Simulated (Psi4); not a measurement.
# wB97X/def2-SVP (core potential) run of InCNClF (SMILES N#[C][In]([F])[Cl])

Aim: the vertical singlet–triplet gap of InCNClF at wB97X/def2-SVP (core potential), from 2 runs. 

Program for the calculation: Psi4 1.11.

8 further runs of the same task are left out: 6 that didn't finish, 2 set aside as unsound or not needed.

## 1. The molecule

InCNClF has 5 atoms, charge 0, and is taken as a singlet. As SMILES, `N#[C][In]([F])[Cl]`. Geometry: relaxed at PBE0-D4/def2-TZVP.

Bond lengths: N1–C2 1.152 Å, C2–In3 2.082 Å, In3–F4 1.924 Å, In3–Cl5 2.280 Å. Angles: N1–C2–In3 178.9°, C2–In3–F4 118.2°, C2–In3–Cl5 125.8°, F4–In3–Cl5 115.9°.

## 2. Energy and gradient at wB97X/def2-SVP (core potential)

Contents of job.py:

```python
import psi4

psi4.set_memory(2200000000)
psi4.set_num_threads(1)
psi4.set_output_file('output.dat', False)

geom = psi4.geometry("""
0 1
N     -1.392600     1.451400     1.648800
C     -0.781900     0.784400     0.934900
In     0.330400    -0.389600    -0.376400
F      0.434400    -2.280900    -0.039700
Cl     1.459700     0.361000    -2.209100
symmetry c1
no_reorient
no_com
""")

psi4.set_options({
    'basis': 'def2-SVP',
    'puream': True,
    'e_convergence': 1e-09,
    'd_convergence': 1e-08,
    'scf_type': 'pk',
    'dft_radial_points': 99,
    'dft_spherical_points': 590,
})

result, w = psi4.gradient("wb97x", molecule=geom, return_wfn=True)
psi4.oeprop(w, "DIPOLE", "MULLIKEN_CHARGES", "WIBERG_LOWDIN_INDICES")
print('gradient / Eh bohr^-1')
print(result.np.round(6))
print(f'energy = {w.energy():.10f} Eh')
```

Command:

```sh
$ python job.py
```

output.dat, shortened:

```text
[...]
    !!!  WARNING: ECP capability is in beta. Please check occupations closely.  !!!
[...]
  Running in c1 symmetry.
[...]
  Nuclear repulsion =  275.341192797407359
[...]
  Multiplicity = 1
[...]
  Nalpha       = 30
  Nbeta        = 30
[...]
    Number of basis functions: 86
[...]
   @RKS iter   1:  -842.60774070653531   -1.81518e+00   6.96445e-03 DIIS/ADIIS
[...]
   @RKS iter  13:  -842.77487011751737   -3.86535e-12   5.17907e-09 DIIS
[...]
    Orbital Energies [Eh]
    ---------------------
    Doubly Occupied:
       1A   -101.492014     2A    -24.713332     3A    -14.438819
       4A    -10.325441     5A     -9.564360     6A     -7.330570
       7A     -7.323816     8A     -7.323079     9A     -4.865401
      10A     -3.282458    11A     -3.272624    12A     -3.270717
      13A     -1.236712    14A     -1.047754    15A     -0.999293
      16A     -0.970982    17A     -0.966892    18A     -0.965147
      19A     -0.956864    20A     -0.921879    21A     -0.646829
      22A     -0.549450    23A     -0.512551    24A     -0.504263
      25A     -0.498672    26A     -0.481610    27A     -0.478232
      28A     -0.471916    29A     -0.453160    30A     -0.446791
[...]
  @RKS Final Energy:  -842.77487011751737
   => Energetics <=
    Nuclear Repulsion Energy =            275.3411927974073592
    One-Electron Energy =               -1782.6332882071355925
    Two-Electron Energy =                 713.9379632829171669
    DFT Exchange-Correlation Energy =     -49.4207379907062077
    Empirical Dispersion Energy =           0.0000000000000000
    VV10 Nonlocal Energy =                  0.0000000000000000
    Total Energy =                       -842.7748701175173665
[...]
  -Total Gradient:
     Atom            X                  Y                   Z
    ------   -----------------  -----------------  -----------------
       1        0.007278257291    -0.007500651819    -0.008627517858
       2       -0.005691566816     0.005060475239     0.006953340160
       3        0.002310126212    -0.001527138724    -0.002953679515
       4       -0.000386921975     0.007031299350    -0.001254222973
       5       -0.003360881739    -0.002745005097     0.005583461050
[...]
 Multipole Moments:
 ------------------------------------------------------------------------------------
     Multipole            Electronic (a.u.)      Nuclear  (a.u.)        Total (a.u.)
 ------------------------------------------------------------------------------------
 L = 1.  Multiply by 2.5417464519 to convert [e a0] to [Debye]
 Dipole X            :        -39.8019789           40.1062245            0.3042456
 Dipole Y            :         14.5767794          -14.5631744            0.0136051
 Dipole Z            :         53.7252420          -54.1697553           -0.4445132
 Magnitude           :                                                    0.5388344
[...]
  Mulliken Charges: (a.u.)
   Center  Symbol    Alpha    Beta     Spin     Total
       1     N     3.45424  3.45424  0.00000  0.09152
       2     C     3.13820  3.13820  0.00000 -0.27639
       3    IN    10.09097 10.09097  0.00000  0.81805
       4     F     4.70832  4.70832  0.00000 -0.41664
       5    CL     8.60827  8.60827  0.00000 -0.21654
   Total alpha = 30.00000, Total beta = 30.00000, Total charge = -0.00000
  Wiberg Bond Indices using Orthogonal Lowdin Orbitals:
[...]
```

On the terminal:

```text
gradient / Eh bohr^-1
[[ 0.007278 -0.007501 -0.008628]
 [-0.005692  0.00506   0.006953]
 [ 0.00231  -0.001527 -0.002954]
 [-0.000387  0.007031 -0.001254]
 [-0.003361 -0.002745  0.005583]]
energy = -842.7748701175 Eh
```

It took 16 s on 1 thread of Intel Xeon 6975P-C (Granite Rapids), shared host; peak memory 0.84 GiB.

## 3. The triplet: the energy at U-wB97X/def2-SVP (core potential)

Contents of input.dat:

```
memory 2200 mb

molecule geom {
  0 3
  N     -1.392600     1.451400     1.648800
  C     -0.781900     0.784400     0.934900
  In     0.330400    -0.389600    -0.376400
  F      0.434400    -2.280900    -0.039700
  Cl     1.459700     0.361000    -2.209100
  symmetry c1
}

set reference uks
set puream true
set e_convergence 1e-09
set d_convergence 1e-08
set scf_type pk
set dft_radial_points 99
set dft_spherical_points 590
set maxiter 100

energy('wb97x/def2-SVP')
```

Command:

```sh
$ psi4 -i input.dat -o output.dat -n 1
```

output.dat, shortened:

```text
[...]
    !!!  WARNING: ECP capability is in beta. Please check occupations closely.  !!!
[...]
  Running in c1 symmetry.
[...]
  Nuclear repulsion =  275.341192797407359
[...]
  Multiplicity = 3
[...]
  Nalpha       = 31
  Nbeta        = 29
[...]
    Number of basis functions: 86
[...]
   @UKS iter   1:  -842.13681332965757   -1.40481e+00   8.84091e-03 ADIIS/DIIS
[...]
   @UKS iter  99:  -842.52226710384218    5.55929e-11   9.62222e-09 DIIS
[...]
   @S^2 Observed:                2.021608743E+00
[...]
    Orbital Energies [Eh]
    ---------------------
    Alpha Occupied:
       1A   -101.591677     2A    -24.700285     3A    -14.451517
       4A    -10.355090     5A     -9.662654     6A     -7.433896
       7A     -7.423467     8A     -7.418697     9A     -4.839447
      10A     -3.252357    11A     -3.247429    12A     -3.246405
      13A     -1.223072    14A     -1.069120    15A     -1.060197
      16A     -0.950323    17A     -0.937292    18A     -0.933211
      19A     -0.932674    20A     -0.929148    21A     -0.657624
      22A     -0.580750    23A     -0.561962    24A     -0.532838
      25A     -0.526034    26A     -0.510149    27A     -0.503245
      28A     -0.488742    29A     -0.488216    30A     -0.480022
      31A     -0.211228
[...]
  @UKS Final Energy:  -842.52226710384218
   => Energetics <=
    Nuclear Repulsion Energy =            275.3411927974073592
    One-Electron Energy =               -1781.5081491457622178
    Two-Electron Energy =                 712.9852100545496114
    DFT Exchange-Correlation Energy =     -49.3405208100369137
    Empirical Dispersion Energy =           0.0000000000000000
    VV10 Nonlocal Energy =                  0.0000000000000000
    Total Energy =                       -842.5222671038421822
[...]
 Multipole Moments:
 ------------------------------------------------------------------------------------
     Multipole            Electronic (a.u.)      Nuclear  (a.u.)        Total (a.u.)
 ------------------------------------------------------------------------------------
 L = 1.  Multiply by 2.5417464519 to convert [e a0] to [Debye]
 Dipole X            :          0.5285396            0.3220593            0.8505989
 Dipole Y            :        -11.4556837           12.0493539            0.5936701
 Dipole Z            :          2.1617711           -3.5816097           -1.4198386
 Magnitude           :                                                    1.7583812
[...]
```

It took 73 s on 1 thread of Intel Xeon 6975P-C (Granite Rapids), shared host; peak memory 0.85 GiB.

## 4. Outcome

At wB97X/def2-SVP (core potential):

| quantity | value |
| --- | --- |
| singlet: total energy | -842.77487 Eh |
| singlet: dipole moment | 1.37 D |
| singlet: HOMO energy | -12.16 eV |
| singlet: LUMO energy | -0.58 eV |
| singlet: HOMO–LUMO gap | 11.58 eV |
| singlet: largest force on an atom | 0.697 eV/Å |
| triplet: total energy | -842.52227 Eh |
| triplet: dipole moment | 4.47 D |
| triplet: HOMO energy (highest over α and β) | -5.75 eV |
| triplet: ⟨S²⟩ | 2.022 |
| vertical energy of the triplet above the singlet | 6.874 eV |

At this shape the triplet lies 6.87 eV (159 kcal/mol) above the singlet. The largest force (singlet) is 0.70 eV/Å: the shape isn't a stationary point for this species at this level. Mulliken charges (singlet) run from -0.42 on F4 to +0.82 on In3; they depend strongly on the basis.
